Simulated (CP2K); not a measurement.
# CH5BF3N (SMILES C[NH2+][B-](F)(F)F), run twice

Wanted: the energy of CH5BF3N, AM1.

The results are computed with CP2K 2026.2.

## Step 1: The system as given

CH5BF3N has 11 atoms, charge 0, and is taken as a singlet. As SMILES, `C[NH2+][B-](F)(F)F`. The shape comes from a force field and isn't a relaxed structure.

Bond lengths: C1–N2 1.477 Å, N2–B3 1.570 Å, B3–F4 1.355 Å, B3–F5 1.469 Å, B3–F6 1.472 Å, C1–H7 1.061 Å, C1–H8 1.103 Å, C1–H9 1.179 Å, N2–H10 1.059 Å, N2–H11 1.027 Å. Some angles: C1–N2–B3 114.4°, N2–B3–F4 110.0°, N2–B3–F5 107.8°, N2–B3–F6 109.0°, F4–B3–F5 109.4°, F4–B3–F6 112.1°, F5–B3–F6 108.5°, C1–N2–H10 106.3°, C1–N2–H11 107.2°, B3–N2–H10 110.0°.

## Step 2: Try one

Contents of qs.inp:

```
&FORCE_EVAL
  METHOD QS
  &DFT
    &QS
      METHOD AM1
      EPS_DEFAULT 1.0E-10
      &SE
        &COULOMB
          CUTOFF [angstrom] 50
          RC_RANGE [angstrom] 0
        &END COULOMB
        &EXCHANGE
          CUTOFF [angstrom] 50
          RC_RANGE [angstrom] 0
        &END EXCHANGE
      &END SE
    &END QS
    &POISSON
      PERIODIC NONE
      POISSON_SOLVER ANALYTIC
    &END POISSON
    &SCF
      SCF_GUESS ATOMIC
      EPS_SCF 1.0E-06
      MAX_SCF 80
      &DIAGONALIZATION
        ALGORITHM STANDARD
      &END DIAGONALIZATION
      &MIXING
        METHOD DIRECT_P_MIXING
        ALPHA 0.4
      &END MIXING
    &END SCF
    &PRINT
      &MOMENTS
        PERIODIC F
        REFERENCE COM
        MAX_MOMENT 1
      &END MOMENTS
      &MO ON
        ENERGIES T
        OCCUPATION_NUMBERS T
        NDIGITS 6
        &EACH
          QS_SCF 0
        &END EACH
        ADD_LAST NUMERIC
      &END MO
      &HIRSHFELD OFF
      &END HIRSHFELD
    &END PRINT
  &END DFT
  &SUBSYS
    &CELL
      ABC 15.1 15.7 15.7
      PERIODIC NONE
    &END CELL
    &COORD
      C      7.627800     6.785750     8.774600
      N      8.141200     7.546150     7.616700
      B      7.216100     8.727450     7.155200
      F      6.010400     8.246450     6.767300
      F      7.866600     9.387850     6.015100
      F      7.098100     9.701550     8.253000
      H      8.282400     5.998450     9.052600
      H      6.626500     6.411950     8.501700
      H      7.480400     7.520650     9.684900
      H      9.089600     7.920250     7.904300
      H      8.246100     6.882050     6.840800
    &END COORD
  &END SUBSYS
&END FORCE_EVAL

&GLOBAL
  PROJECT_NAME qs
  RUN_TYPE SINGLE_POINT
  PRINT_LEVEL MEDIUM
&END GLOBAL
```

Command:

```sh
$ OMP_NUM_THREADS=1 cp2k.psmp qs.inp > qs.out
```

Output:

```text
*******************************************************************************
 *   ___                                                                       *
 *  /   \                                                                      *
 * [ABORT]                                                                     *
 *  \___/               invalid value for enumeration:SINGLE_POINT             *
 *    |                                                                        *
 *  O/|                                                                        *
 * /| |                                                                        *
 * / \                                     input/input_enumeration_types.F:215 *
 *******************************************************************************

 ===== Routine Calling Stack =====

            4 val_create_parsing
            3 section_vals_parse
            2 section_vals_parse
            1 read_input

Program received signal SIGABRT: Process abort signal.

Backtrace for this error:
#0  0x4edd86fdf957 in ???
#1  0x4edda7894cac in __pthread_kill_implementation
#2  0x4edda783bfb7 in raise
#3  0x4edda7825d37 in abort
#4  0x4edd876b2d83 in ???
#5  0x4edd876b4297 in ???
#6  0x4edd876b4497 in ???
#7  0x4edd8781226f in ???
#8  0x4edd8782183b in ???
#9  0x4edd8782367b in ???
#10  0x4edd878238f7 in ???
#11  0x4edd870f9807 in ???
#12  0x4edd87964e8b in ???
#13  0x4edd87969d0b in ???
#14  0x4edd87080db3 in ???
#15  0x4edd8707ef13 in ???
#16  0x4edda7826573 in __libc_start_call_main
#17  0x4edda7826657 in __libc_start_main_impl
#18  0x4edd8707f06f in ???
#19  0xffffffffffffffff in ???
```

Wall time 0.34 s (1 thread of Arm Neoverse N1, shared host); peak memory 0.13 GiB.

## Step 3: What went wrong

The program refused the input.

The log says `\___/               invalid value for enumeration:SINGLE_POINT`. Cause: unknown run type.

## Step 4: The mended input

Contents of calc.inp:

```
&GLOBAL
   PROJECT_NAME calc
   RUN_TYPE ENERGY
   PRINT_LEVEL MEDIUM
&END GLOBAL

&FORCE_EVAL
   METHOD Quickstep
   &DFT
      CHARGE 0
      MULTIPLICITY 1
      &QS
         METHOD AM1
         EPS_DEFAULT 1.0E-10
         &SE
            &COULOMB
               CUTOFF [angstrom] 50
               RC_RANGE [angstrom] 0
            &END COULOMB
            &EXCHANGE
               CUTOFF [angstrom] 50
               RC_RANGE [angstrom] 0
            &END EXCHANGE
         &END SE
      &END QS
      &POISSON
         PERIODIC NONE
         POISSON_SOLVER ANALYTIC
      &END POISSON
      &SCF
         SCF_GUESS ATOMIC
         EPS_SCF 1.0E-06
         MAX_SCF 80
         &DIAGONALIZATION
            ALGORITHM STANDARD
         &END DIAGONALIZATION
         &MIXING
            METHOD DIRECT_P_MIXING
            ALPHA 0.4
         &END MIXING
      &END SCF
      &PRINT
         &MOMENTS
            PERIODIC F
            REFERENCE COM
            MAX_MOMENT 1
         &END MOMENTS
         &MO ON
            ENERGIES T
            OCCUPATION_NUMBERS T
            NDIGITS 6
            &EACH
               QS_SCF 0
            &END EACH
            ADD_LAST NUMERIC
         &END MO
         &HIRSHFELD OFF
         &END HIRSHFELD
      &END PRINT
   &END DFT
   &SUBSYS
      &CELL
         ABC [angstrom] 15.1 15.7 15.7
         PERIODIC NONE
      &END CELL
      &COORD
         C      7.627800     6.785750     8.774600
         N      8.141200     7.546150     7.616700
         B      7.216100     8.727450     7.155200
         F      6.010400     8.246450     6.767300
         F      7.866600     9.387850     6.015100
         F      7.098100     9.701550     8.253000
         H      8.282400     5.998450     9.052600
         H      6.626500     6.411950     8.501700
         H      7.480400     7.520650     9.684900
         H      9.089600     7.920250     7.904300
         H      8.246100     6.882050     6.840800
      &END COORD
   &END SUBSYS
&END FORCE_EVAL
```

Command:

```sh
$ OMP_NUM_THREADS=1 cp2k.psmp calc.inp > calc.out
```

Output:

```text
CP2K| version string:                                       CP2K version 2026.2
[...]
 GLOBAL| Method name                                                        CP2K
[...]
 GLOBAL| Run type                                                         ENERGY
[...]
                             - Atoms:                                         11
[...]
                             - Spherical basis functions:                     29
[...]
 Number of electrons:                                                         38
[...]
     1 P_Mix/Diag. 0.40E+00    0.0     0.75161285       -63.0184780496 -6.30E+01
[...]
    15 DIIS/Diag.  0.32E-06    0.0     0.00000087       -71.0634774118 -2.87E-11
  *** SCF run converged in    15 steps ***
  Core-core repulsion energy [eV]:                           3590.83229192032968
  Core Hamiltonian energy [eV]:                             -3216.64569575152382
  Two-electron integral energy [eV]:                        -4615.84431640748790
  Electronic energy [eV]:                                   -5524.56785395526822
  Total energy [eV]:                                        -1933.73556203493808
  Atomic reference energy [eV]:                              1922.74405454911584
  Heat of formation [kcal/mol]:                              -253.47020420387670
[...]
 SE_DIPOLE| Moment [Debye]         -3.64513096       6.02327177      -2.65300855
 SE_DIPOLE| Derivative [a.u.]       0.00000000       0.00000000       0.00000000
 ENERGY| Total FORCE_EVAL ( QS ) energy [hartree]            -71.063477411826852
[...]
```

Run time: 0.44 s. Hardware: 1 thread of Arm Neoverse N1, shared host; peak memory 0.14 GiB.

## Step 5: Summary of results

Level: AM1.

| quantity | value |
| --- | --- |
| total energy | -71.06348 Eh |
| dipole moment | 7.52 D |
| HOMO energy | -12.37 eV |
| heat of formation | -253.5 kcal/mol |

**Reading.** Mulliken charges run from -0.28 on F5 to +0.28 on B3.
